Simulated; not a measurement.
# Hf3AlN4: a trial structure relaxed, part 3 of 3

Where does this trial cell of Hf3AlN4 go when cell and atoms are let free?

DFT PBE, scalar-relativistic, plane waves, PAW.

## (4) Full relaxation

The end of the coarse run is made exact in the group found at a tolerance of 0.06 Å and reduced to its primitive cell.

File input.yaml:

```yaml
crystal:
  lattice:
    - [3.1684520298, 0.0, 0.0]
    - [0.0, 3.1684520298, 0.0]
    - [0.0, 0.0, 8.8884803873]
  atoms:
    - { symbol: Hf, position: [0.0, 0.0, 0.0] }
    - { symbol: Hf, position: [0.5, 0.5, 0.2497865518] }
    - { symbol: Hf, position: [0.5, 0.5, 0.7502134482] }
    - { symbol: Al, position: [0.0, 0.0, 0.5] }
    - { symbol: "N", position: [0.0, 0.0, 0.2732983494] }
    - { symbol: "N", position: [0.5, 0.5, 0.5] }
    - { symbol: "N", position: [0.0, 0.0, 0.7267016506] }
    - { symbol: "N", position: [0.5, 0.5, 0.0] }
basis:
  ecutwfc: 420
kpoints:
  mp_grid: { grid: [12, 12, 4] }
hamiltonian:
  xc: pbe
scf:
  occupations: { method: gaussian, width: 0.1 }
output:
  forces: true
  stress: true
  eigenvalues: true
relax:
  adjacent_minimum: "off"
  f_tol: 0.01
  max_steps: 80
  cell: { stress_tol: 0.05 }
```

On the command line:

```console
> dft run input.yaml --threads 1 --pin off --max-ram 2560MiB --backend cpu --events-out ev --progress --plain --runs-dir out
```

The program printed:

```text
Warning: RAYON_NUM_THREADS=1 ignored (pool sized by the plan → 1); use --threads N
Engine: dft, x86_64-unknown-linux-gnu
Pseudopotentials: kind: paw
Pseudopotential: Hf, paw, valence charge 26, recommended cutoff 420 eV (normal), Hf.paw
Pseudopotential: Al, paw, valence charge 3, recommended cutoff 420 eV (normal), Al.paw
Pseudopotential: N, paw, valence charge 5, recommended cutoff 420 eV (normal), N.paw
Functional definition: PBE
  parameter kappa = 0.804
  parameter beta = 0.06672455060314922
  exchange = pbe_x(kappa = kappa, mu = beta*pi^2/3)
  correlation = pbe_c(beta = beta)
Crystal: 8 atoms, lattice volume = 89.232 Å³
Basis set: ecut = 420 eV, 1717 PW (Γ), exchange–correlation on 48×48×120 points (8 copies of the dense FFT grid, shifted against one another)
Bands: 61, of which v1, the nominal top of the filled ones, is band 51 counted from 1 (50 counted from 0)
Symmetry: 16 space group operations
Space group: P4/mmm (ITA 123), of the structure as read, at distance tolerance 4.5e-5 Å
k-points: 84 of 576
Non-local potential: Hf, projectors of the file, l = 0: 3, l = 1: 2, l = 2: 2, l = 3: 3
Non-local potential: Al, projectors of the file, l = 0: 2, l = 1: 2, l = 2: 1
Non-local potential: N, projectors of the file, l = 0: 2, l = 1: 2, l = 2: 1
PAW form: soft (Blöchl's): semilocal exchange-correlation on the pseudo side does not see the compensation charge
PAW one-centre angular grid: Hf, 590 points (default); XC on 64 Gauss nodes
PAW one-centre angular grid: Al, 110 points (default); XC on 64 Gauss nodes
PAW one-centre angular grid: N, 110 points (default); XC on 64 Gauss nodes
Initial density: superposition of atomic densities (neutral atoms: chi_scale 0, normalization atom), corrected by the library's trained network
Initial wavefunctions: pseudopotential atomic-orbital guess
Functional: x = pbe(κ = 0.804, μ = 0.2195149727645171), c = pbe(β = 0.06672455060314922)
SCF iter   1: F=—  HF=-49249.061881 eV  |F-HF|=—  |Δ(HF+E_count)|=         —  Δρ=4.67e-3  dr2=3.49e-2  ethr=1.77e-3  ⟨swp⟩=5.5  Hψ=16637  notcnv=0  defer=19
preconditioner: auto → Kerker (q_TF=auto, 2.785 Å⁻¹)  [metal: Δε(μ)=0.040 eV  Ē_g=17.431 eV  σ=0.100 eV  W_gap=0.22  n_scr=26 (ndim 8)  ℏωp=38.3 eV  f_vac=0.001  D(μ)=1.05/eV (n_scr^D=4)]
SCF iter   2: F=—  HF=-49249.056456 eV  |F-HF|=—  |Δ(HF+E_count)|=   5.42e-3  Δρ=2.34e-3  dr2=1.40e-2  ethr=3.46e-5  ⟨swp⟩=2.0  Hψ=7159  notcnv=0  defer=28
SCF iter   3: F=—  HF=-49249.054240 eV  |F-HF|=—  |Δ(HF+E_count)|=   2.22e-3  Δρ=1.13e-3  dr2=6.31e-3  ethr=1.39e-5  ⟨swp⟩=1.5  Hψ=4892  notcnv=0  defer=28
SCF iter   4: F=—  HF=-49249.053268 eV  |F-HF|=—  |Δ(HF+E_count)|=   9.73e-4  Δρ=6.32e-4  dr2=2.31e-3  ethr=6.25e-6  ⟨swp⟩=2.0  Hψ=7743  notcnv=0  defer=28
SCF iter   5: F=—  HF=-49249.052839 eV  |F-HF|=—  |Δ(HF+E_count)|=   4.29e-4  Δρ=3.70e-4  dr2=9.48e-4  ethr=2.29e-6  ⟨swp⟩=2.0  Hψ=7071  notcnv=0  defer=28
SCF iter   6: F=—  HF=-49249.052667 eV  |F-HF|=—  |Δ(HF+E_count)|=   1.72e-4  Δρ=1.25e-4  dr2=8.50e-5  ethr=9.39e-7  ⟨swp⟩=2.0  Hψ=5823  notcnv=0  defer=28
SCF iter   7: F=—  HF=-49249.052428 eV  |F-HF|=—  |Δ(HF+E_count)|=   2.39e-4  Δρ=5.98e-5  dr2=7.36e-6  ethr=8.42e-8  ⟨swp⟩=2.0  Hψ=7854  notcnv=0  defer=28
SCF iter   8: F=—  HF=-49249.052427 eV  |F-HF|=—  |Δ(HF+E_count)|=   1.57e-6  Δρ=3.62e-5  dr2=1.55e-6  ethr=7.29e-9  ⟨swp⟩=2.3  Hψ=9174  notcnv=0  defer=28
SCF iter   9: F=—  HF=-49249.052424 eV  |F-HF|=—  |Δ(HF+E_count)|=   2.45e-6  Δρ=1.33e-5  dr2=3.17e-7  ethr=1.53e-9  ⟨swp⟩=2.7  Hψ=9298  notcnv=0  defer=28
SCF iter  10: F=-49249.052424 eV  HF=-49249.052424 eV  |F-HF|=4.01e-8  |Δ(HF+E_count)|=   4.82e-9  Δρ=7.71e-6  dr2=4.85e-8  ethr=9.90e-11  ⟨swp⟩=9.6  Hψ=22734  notcnv=0
SCF 1 converged in 10 iterations: F = -49249.052424 eV  dr2 = 4.85e-8
relax step   1: F+E_penalty+E_count = -49249.05242405 eV  Δ(F+E_penalty+E_count) = +0.000e0 eV  max|allowed force component| = 1.106e-1 eV/Å  Δτ_max = 0.0000 Å  P = -0.003 GPa  Ω = 89.232 Å³  (10 SCF iters, dr2 threshold 1.00e-7 eV, accepted)
Crystal: 8 atoms, lattice volume = 89.184 Å³
Basis set: ecut = 420 eV, 1733 PW (Γ), exchange–correlation on 48×48×120 points (8 copies of the dense FFT grid, shifted against one another)
Initial density: handed on by an earlier stage of this run
Initial wavefunctions: those handed on with the density
iter 1 solved again at ethr=1.62e-6 eV; its pass at ethr=3.10e-3 eV (dr2=1.63e-3 eV) is discarded
SCF iter   1: F=—  HF=-49249.054295 eV  |F-HF|=—  |Δ(HF+E_count)|=         —  Δρ=8.43e-4  dr2=1.60e-3  ethr=1.62e-6  ⟨swp⟩=2.0  Hψ=19127  notcnv=0
preconditioner: auto → Kerker (q_TF=auto, 2.785 Å⁻¹)  [metal: Δε(μ)=0.045 eV  Ē_g=17.440 eV  σ=0.100 eV  W_gap=0.25  n_scr=26 (ndim 8)  ℏωp=38.3 eV  f_vac=0.002  D(μ)=1.00/eV (n_scr^D=4)]
SCF iter   2: F=—  HF=-49249.054141 eV  |F-HF|=—  |Δ(HF+E_count)|=   1.54e-4  Δρ=4.47e-4  dr2=6.42e-4  ethr=1.58e-6  ⟨swp⟩=1.2  Hψ=5152  notcnv=0
SCF iter   3: F=—  HF=-49249.053830 eV  |F-HF|=—  |Δ(HF+E_count)|=   3.11e-4  Δρ=1.52e-4  dr2=1.38e-4  ethr=6.36e-7  ⟨swp⟩=2.4  Hψ=8600  notcnv=0
SCF iter   4: F=—  HF=-49249.053806 eV  |F-HF|=—  |Δ(HF+E_count)|=   2.42e-5  Δρ=9.55e-5  dr2=3.75e-5  ethr=1.37e-7  ⟨swp⟩=2.0  Hψ=7630  notcnv=0
SCF iter   5: F=—  HF=-49249.053802 eV  |F-HF|=—  |Δ(HF+E_count)|=   4.68e-6  Δρ=6.12e-5  dr2=1.18e-5  ethr=3.71e-8  ⟨swp⟩=2.0  Hψ=7487  notcnv=0
SCF iter   6: F=—  HF=-49249.053799 eV  |F-HF|=—  |Δ(HF+E_count)|=   2.67e-6  Δρ=1.90e-5  dr2=1.63e-6  ethr=1.17e-8  ⟨swp⟩=2.4  Hψ=7273  notcnv=0
SCF iter   7: F=-49249.053798 eV  HF=-49249.053799 eV  |F-HF|=8.12e-7  |Δ(HF+E_count)|=   6.55e-8  Δρ=1.53e-5  dr2=4.96e-7  ethr=7.86e-10  ⟨swp⟩=6.3  Hψ=22412  notcnv=0
SCF 2 converged in 7 iterations: F = -49249.053798 eV  dr2 = 4.96e-7
relax step   2: F+E_penalty+E_count = -49249.05379802 eV  Δ(F+E_penalty+E_count) = -1.374e-3 eV  max|allowed force component| = 1.803e-2 eV/Å  Δτ_max = 0.0062 Å  P = +0.145 GPa  Ω = 89.184 Å³  energy of the carried Pulay correction = +1.500e-4 eV  (7 SCF iters, dr2 threshold 7.94e-7 eV, accepted)
Crystal: 8 atoms, lattice volume = 89.240 Å³
iter 1 solved again at ethr=1.54e-8 eV; its pass at ethr=3.10e-3 eV (dr2=1.55e-5 eV) is discarded
SCF iter   1: F=—  HF=-49249.053897 eV  |F-HF|=—  |Δ(HF+E_count)|=         —  Δρ=1.33e-4  dr2=1.49e-5  ethr=1.54e-8  ⟨swp⟩=2.0  Hψ=22135  notcnv=0
preconditioner: auto → Kerker (q_TF=auto, 2.785 Å⁻¹)  [metal: Δε(μ)=0.045 eV  Ē_g=17.436 eV  σ=0.100 eV  W_gap=0.25  n_scr=26 (ndim 8)  ℏωp=38.3 eV  f_vac=0.002  D(μ)=1.02/eV (n_scr^D=4)]
SCF iter   2: F=—  HF=-49249.053665 eV  |F-HF|=—  |Δ(HF+E_count)|=   2.32e-4  Δρ=6.20e-5  dr2=4.21e-6  ethr=1.48e-8  ⟨swp⟩=2.0  Hψ=8742  notcnv=0
SCF iter   3: F=—  HF=-49249.053664 eV  |F-HF|=—  |Δ(HF+E_count)|=   1.10e-6  Δρ=2.55e-5  dr2=1.29e-6  ethr=4.16e-9  ⟨swp⟩=2.0  Hψ=6647  notcnv=0
SCF iter   4: F=—  HF=-49249.053664 eV  |F-HF|=—  |Δ(HF+E_count)|=   3.16e-7  Δρ=1.06e-5  dr2=3.25e-7  ethr=1.27e-9  ⟨swp⟩=2.0  Hψ=8196  notcnv=0
SCF iter   5: F=—  HF=-49249.053664 eV  |F-HF|=—  |Δ(HF+E_count)|=   1.30e-7  Δρ=6.38e-6  dr2=1.83e-7  ethr=9.42e-11  ⟨swp⟩=5.0  Hψ=19482  notcnv=0
SCF iter   6: F=-49249.053664 eV  HF=-49249.053664 eV  |F-HF|=4.24e-8  |Δ(HF+E_count)|=   2.45e-8  Δρ=3.17e-6  dr2=4.51e-8  ethr=9.42e-11  ⟨swp⟩=3.0  Hψ=17956  notcnv=0
SCF 3 converged in 6 iterations: F = -49249.053664 eV  dr2 = 4.51e-8
relax step   3: F+E_penalty+E_count = -49249.05366379 eV  Δ(F+E_penalty+E_count) = +1.342e-4 eV  max|allowed force component| = 5.404e-3 eV/Å  Δτ_max = 0.0006 Å  P = -0.017 GPa  Ω = 89.240 Å³  energy of the carried Pulay correction = -2.354e-5 eV  (6 SCF iters, dr2 threshold 9.51e-8 eV, accepted)
Initial wavefunctions: pseudopotential atomic-orbital guess (no wavefunctions were taken with the density)
iter 1 solved again at ethr=2.36e-8 eV; its pass at ethr=3.10e-3 eV (dr2=2.38e-5 eV) is discarded
SCF iter   1: F=—  HF=-49249.053997 eV  |F-HF|=—  |Δ(HF+E_count)|=         —  Δρ=1.61e-5  dr2=1.01e-7  ethr=2.36e-8  ⟨swp⟩=3.4  Hψ=31269  notcnv=0
preconditioner: auto → Kerker (q_TF=auto, 2.785 Å⁻¹)  [metal: Δε(μ)=0.044 eV  Ē_g=17.437 eV  σ=0.100 eV  W_gap=0.25  n_scr=26 (ndim 8)  ℏωp=38.3 eV  f_vac=0.002  D(μ)=1.02/eV (n_scr^D=4)]
SCF iter   2: F=—  HF=-49249.053768 eV  |F-HF|=—  |Δ(HF+E_count)|=   2.29e-4  Δρ=7.39e-6  dr2=4.21e-8  ethr=9.97e-11  ⟨swp⟩=3.0  Hψ=11593  notcnv=0
SCF iter   3: F=—  HF=-49249.053768 eV  |F-HF|=—  |Δ(HF+E_count)|=   7.99e-9  Δρ=4.70e-6  dr2=2.50e-8  ethr=4.17e-11  ⟨swp⟩=1.4  Hψ=5162  notcnv=0
SCF iter   4: F=—  HF=-49249.053768 eV  |F-HF|=—  |Δ(HF+E_count)|=   4.19e-9  Δρ=1.33e-6  dr2=5.88e-9  ethr=2.47e-11  ⟨swp⟩=2.0  Hψ=6057  notcnv=0
SCF iter   5: F=—  HF=-49249.053768 eV  |F-HF|=—  |Δ(HF+E_count)|=  8.59e-10  Δρ=1.15e-6  dr2=1.75e-9  ethr=5.82e-12  ⟨swp⟩=2.5  Hψ=6859  notcnv=0
SCF iter   6: F=—  HF=-49249.053768 eV  |F-HF|=—  |Δ(HF+E_count)|=  3.35e-10  Δρ=5.95e-7  dr2=2.74e-10  ethr=1.73e-12  ⟨swp⟩=2.0  Hψ=8133  notcnv=0
SCF iter   7: F=-49249.053768 eV  HF=-49249.053768 eV  |F-HF|=7.28e-12  |Δ(HF+E_count)|=  2.76e-10  Δρ=3.05e-7  dr2=5.77e-11  ethr=1.00e-12  ⟨swp⟩=4.0  Hψ=23534  notcnv=0
SCF 4 converged in 7 iterations: F = -49249.053768 eV  dr2 = 5.77e-11
relax step   4: F+E_penalty+E_count = -49249.05376774 eV  Δ(F+E_penalty+E_count) = -1.039e-4 eV  max|allowed force component| = 5.507e-3 eV/Å  Δτ_max = 0.0000 Å  P = -0.016 GPa  Ω = 89.240 Å³  stress off target by 3.00e-2 GPa  SCF on the basis re-selected at this cell (its energy is not comparable with the rows above)  (7 SCF iters)
basis re-selected at this cell: Δ(F+E_penalty+E_count) = -1.039e-4 eV, ΔP = +0.001 GPa vs the last step (what re-selecting the basis moved, of the pressure what is left beyond the Pulay correction that the steps carried, after the strain that the cell walked since its last selection, with what the two solves' SCF thresholds leave and, on support functions, any second-order correction that the steps lacked; it is no measure of the basis error at this ecutwfc). This SCF's stress stands 3.00e-2 GPa from its target on what of the cell is left free (relax.cell.stress_tol is 5.00e-2 GPa) and its largest allowed force component is 5.51e-3 eV/Å (relax.f_tol is 1.00e-2 eV/Å): within both
SCF converged after 7 iterations
Free energy (F): -49249.053768 eV
Harris-Foulkes:  -49249.053768 eV  (|F-HF|=7.28e-12)
Internal energy: -49249.048663 eV  (E = F + TS)
E sigma→0 (E₀):  -49249.051215 eV
Entropy (-TS):   -0.005105 eV (-0.638 meV/atom)
Fermi energy:    21.053759 eV
--- Per-component energies (eV) ---
  E_band       = 382.756369
  E_kinetic    = 1827.607930
  E_local      = -18844.250942  (includes V_loc(G=0)·N_el)
  E_nonlocal   = -3541.550618
  E_hartree    = 8946.597505
  E_xc         = -1186.490624
  E_vxc        = -1142.278523  (∫ρ·V_xc dr)
  E_paw        = -21758.676189  (= ΣΔE_a)
  E_vpaw       = 4190.033164  (= ΣTr[D̂ρ^β])
  E_aug_tail   = 0.000377  (compensation charges beyond the density's cutoff)
  E_ewald      = -14692.286103
  E_smearing   = -0.005105  (= −TS)
  E_closure    = -0.000000  (closes the sum)
  Σ components = -49249.053768   (vs F -49249.053768, Δ=0.00e0)
--- Forces (eV/Å), atoms counted from 1 ---
  atom   1  Hf     0.00000000     0.00000000     0.00000000
  atom   2  Hf     0.00000000     0.00000000    -0.00335861
  atom   3  Hf     0.00000000     0.00000000     0.00335861
  atom   4  Al    -0.00000000    -0.00000000     0.00000000
  atom   5  N      0.00000000     0.00000000    -0.00550734
  atom   6  N     -0.00000000     0.00000000     0.00000000
  atom   7  N      0.00000000     0.00000000     0.00550734
  atom   8  N      0.00000000     0.00000000     0.00000000
  max |Σ_I F_I| component: 3.94e-30 eV/Å
--- Stress (GPa, compression-positive) ---
       -0.030040       0.000000       0.000000
        0.000000      -0.030040       0.000000
        0.000000       0.000000       0.012594
  P = ⅓ Tr σ = -0.0158 GPa (-0.158 kbar)
--- Band table (eV; the first three rows and the last of 84) ---
  k-point 0: bands = ["-41.7173", "-41.6846", "-41.6500", "-10.8392", "-10.5954", "-10.3946", "-10.3946", "-10.2702", "-10.2702", "-10.2364", "-10.1494", "-10.1494", "3.2496", "4.2755", "4.3117", "5.4001", "8.3442", "8.3442", "8.3462", "8.3788", "8.3941", "8.3941", "8.3983", "8.3983", "8.4089", "8.4162", "8.4199", "8.4238", "8.4238", "8.4362", "8.4426", "8.4456", "8.4582", "8.4582", "8.4671", "8.4685", "8.4685", "14.0242", "14.3145", "14.6940", "16.4906", "16.4906", "17.2617", "17.2617", "17.4086", "17.5814", "17.5814", "18.3271", "18.4152", "18.4152", "18.6101", "19.8431", "21.1666", "21.1666", "21.6156", "23.2604", "23.5655", "24.0778", "24.3587", "24.4404", "24.6423"]
  k-point 1: bands = ["-41.7172", "-41.6846", "-41.6500", "-10.8451", "-10.5833", "-10.3944", "-10.3944", "-10.2706", "-10.2706", "-10.2429", "-10.1491", "-10.1491", "3.3556", "4.0111", "4.4226", "5.4384", "8.3443", "8.3443", "8.3455", "8.3787", "8.3939", "8.3939", "8.3983", "8.3983", "8.4089", "8.4151", "8.4165", "8.4242", "8.4242", "8.4424", "8.4433", "8.4457", "8.4564", "8.4564", "8.4670", "8.4699", "8.4699", "13.7925", "14.5482", "15.0060", "16.5093", "16.5093", "17.2421", "17.2421", "17.4256", "17.6269", "17.6269", "17.6529", "18.2971", "18.2971", "18.5479", "19.9078", "21.4079", "21.4079", "22.0303", "23.2657", "23.5304", "24.0621", "24.1501", "24.1630", "24.1630"]
  k-point 2: bands = ["-41.7172", "-41.6847", "-41.6499", "-10.8506", "-10.5712", "-10.3943", "-10.3943", "-10.2710", "-10.2710", "-10.2497", "-10.1489", "-10.1489", "3.5944", "3.6985", "4.4532", "5.4726", "8.3445", "8.3445", "8.3448", "8.3786", "8.3937", "8.3937", "8.3983", "8.3983", "8.4089", "8.4125", "8.4168", "8.4247", "8.4247", "8.4422", "8.4457", "8.4481", "8.4549", "8.4549", "8.4670", "8.4710", "8.4710", "13.7422", "14.4277", "15.8232", "16.5291", "16.5291", "16.7137", "17.2235", "17.2235", "17.4439", "17.6849", "17.6849", "18.1721", "18.1721", "18.4889", "19.9685", "21.6919", "21.6919", "22.4862", "23.2570", "23.2711", "23.7339", "23.7339", "24.0466", "24.4210"]
  k-point 83: bands = ["-41.6399", "-41.6398", "-41.6372", "-10.8919", "-10.8919", "-10.6967", "-10.6967", "-10.5064", "-10.5064", "-10.4618", "-10.4559", "-10.4341", "4.5632", "4.7042", "4.7746", "6.2314", "8.3797", "8.3797", "8.3809", "8.3942", "8.4055", "8.4080", "8.4080", "8.4101", "8.4101", "8.4237", "8.4237", "8.4403", "8.4452", "8.4452", "8.4464", "8.4464", "8.4466", "8.4592", "8.4593", "8.4628", "8.4851", "13.5104", "13.5104", "15.1962", "15.2130", "15.6385", "15.6385", "15.8377", "16.1906", "16.1906", "16.5433", "16.5433", "16.7031", "18.8445", "18.8445", "21.3066", "21.3066", "23.4464", "25.4287", "25.7767", "25.7767", "26.0939", "26.4484", "26.6615", "26.6891"]
--- Relaxed structure (3 steps of the walk, 3 accepted, 1 SCFs on fresh bases) ---
  F+E_penalty+E_count = -49249.05376774 eV   max|allowed force component| = 5.507e-3 eV/Å   (the final SCF, on the basis selected at the relaxed cell)
  cell:  # Å, volume = 89.2398 Å³
    - [3.1711011282543518, 1.2802210623462115e-35, 0.0]
    - [1.2802210623462115e-35, 3.1711011282543518, 0.0]
    - [0.0, 0.0, 8.874392566615157]
  atoms:
    - { symbol: Hf, position: [-2.4856971405707113e-37, 6.260617798079217e-38, 1.2197835009397439e-20] }
    - { symbol: Hf, position: [0.5, 0.5, 0.2500663165324538] }
    - { symbol: Hf, position: [0.5, 0.5, 0.7499336834675462] }
    - { symbol: Al, position: [-1.0016988476926747e-37, 6.631617371298726e-38, 0.5] }
    - { symbol: N, position: [-1.0016988476926747e-37, 3.246246265670705e-39, 0.2726081189770794] }
    - { symbol: N, position: [0.5, 0.5, 0.5] }
    - { symbol: N, position: [-1.0016988476926747e-37, 3.246246265670705e-39, 0.7273918810229204] }
    - { symbol: N, position: [0.5, 0.5, 1.2197835009397439e-20] }
```

Wall time 4.1 min (1 thread of Intel Xeon at 2.50GHz (Skylake/Cascade Lake), shared host); peak memory 0.64 GiB.

Step by step:

```csv
step,E - E(step 1) (eV/cell),largest force component (eV/Å),pressure (GPa),volume (Å³)
1,0.0000,0.1106,0.00,89.23
2,-0.0014,0.0180,0.15,89.18
3,-0.0012,0.0054,-0.02,89.24
4,-0.0013,0.0055,-0.02,89.24
```

Step 1 is the start. Step 4 repeats the geometry before it on a plane-wave basis chosen anew for that cell, so its energy need not be comparable with the rows above.

|  | before | after | change |
| --- | --- | --- | --- |
| a (Å) | 3.168 | 3.171 | +0.1 % |
| b (Å) | 3.168 | 3.171 | +0.1 % |
| c (Å) | 8.888 | 8.874 | -0.2 % |
| volume (Å³/atom) | 11.15 | 11.15 | 0.0 % |
| shortest distance (Å) | 2.015 | 2.018 | +0.1 % |
| space group (0.01 Å) | P4/mmm | P4/mmm | same |

Forces and stress were held to the start's 16 operations: a distortion of lower symmetry was not tested.

## (5) Changing settings: lower_state_search standard, accuracy low, ecutwfc left out

File input.yaml:

```yaml
crystal:
  lattice:
    - [3.1711011283, 0.0, 0.0]
    - [0.0, 3.1711011283, 0.0]
    - [0.0, 0.0, 8.8743925666]
  atoms:
    - { symbol: Hf, position: [0.0, 0.0, 0.0] }
    - { symbol: Hf, position: [0.5, 0.5, 0.2500663165] }
    - { symbol: Hf, position: [0.5, 0.5, 0.7499336835] }
    - { symbol: Al, position: [0.0, 0.0, 0.5] }
    - { symbol: "N", position: [0.0, 0.0, 0.272608119] }
    - { symbol: "N", position: [0.5, 0.5, 0.5] }
    - { symbol: "N", position: [0.0, 0.0, 0.727391881] }
    - { symbol: "N", position: [0.5, 0.5, 0.0] }
kpoints:
  mp_grid: { grid: [12, 12, 4] }
hamiltonian:
  xc: pbe
scf:
  occupations: { method: gaussian, width: 0.1 }
  lower_state_search: standard
output:
  forces: true
  eigenvalues: true
  stress: true
accuracy: low
```

On the command line:

```console
> dft run input.yaml --threads 1 --pin off --max-ram 2560MiB --backend cpu --events-out ev --progress --plain --runs-dir out
```

The program printed (excerpt; [...] marks lines left out):

```text
Warning: RAYON_NUM_THREADS=1 ignored (pool sized by the plan → 1); use --threads N
[...]
Pseudopotentials: kind: paw
Pseudopotential: Hf, paw, valence charge 26, recommended cutoff 420 eV (normal), Hf.paw
Pseudopotential: Al, paw, valence charge 3, recommended cutoff 420 eV (normal), Al.paw
Pseudopotential: N, paw, valence charge 5, recommended cutoff 420 eV (normal), N.paw
Functional definition: PBE
[...]
Crystal: 8 atoms, lattice volume = 89.240 Å³
[...]
  atom   5  N      0.00000000     0.00000000    -0.00545702
  atom   6  N      0.00000000     0.00000000     0.00000000
  atom   7  N      0.00000000     0.00000000     0.00545702
  atom   8  N      0.00000000     0.00000000     0.00000000
[...]
--- Stress (GPa, compression-positive) ---
       -0.029935       0.000000       0.000000
        0.000000      -0.029935       0.000000
        0.000000       0.000000       0.012587
  P = ⅓ Tr σ = -0.0158 GPa (-0.158 kbar)
--- Band table (eV; the first three rows and the last of 84) ---
[...]
```

It took 52 s on 1 thread of Intel Xeon at 2.50GHz (Skylake/Cascade Lake), shared host; peak memory 0.6 GiB.

```tsv
run	ending	energy change	pressure (GPa)	gap (eV)	force (eV/Å)	cycles	time
step 4	converged	0	0.0	0.00	0.01	-	4.1 min
variant	converged	0.0 meV/atom	0.0	0.00	0.01	10	52 s
```

The changed input (search for lower states and accuracy level) leaves the energy the same to the digits printed.

## (6) Summary of results

The summary covers parts 1 to 3. Changes of volume or cell count from the first structure of part 1.

| quantity | value |
| --- | --- |
| symmetry at the end (tolerance 0.05 Å) | space group P4/mmm (No. 123) |
| conventional cell | a = 3.171 Å, b = 3.171 Å, c = 8.874 Å, α = 90.00°, β = 90.00°, γ = 90.00° |
| volume | 11.15 Å³/atom |
| energy over the elements (uncorrected; H, N, O, F and Cl as molecules) | -1.43 eV/atom |
| gap on the mesh | none (metal) |

In words: The space group P4/mmm (No. 123) is kept, and the volume per atom shrinks by 22.9 % from the first guess. A negative formation energy is needed for stability but isn't enough; other structures and compounds were not set against it here. No finished test with a distortion of lower symmetry is shown, so the end may be a saddle point. Spin-orbit coupling is left out for Hf. Spin polarisation is off in the runs that give these values; a magnetic solution could lie lower.
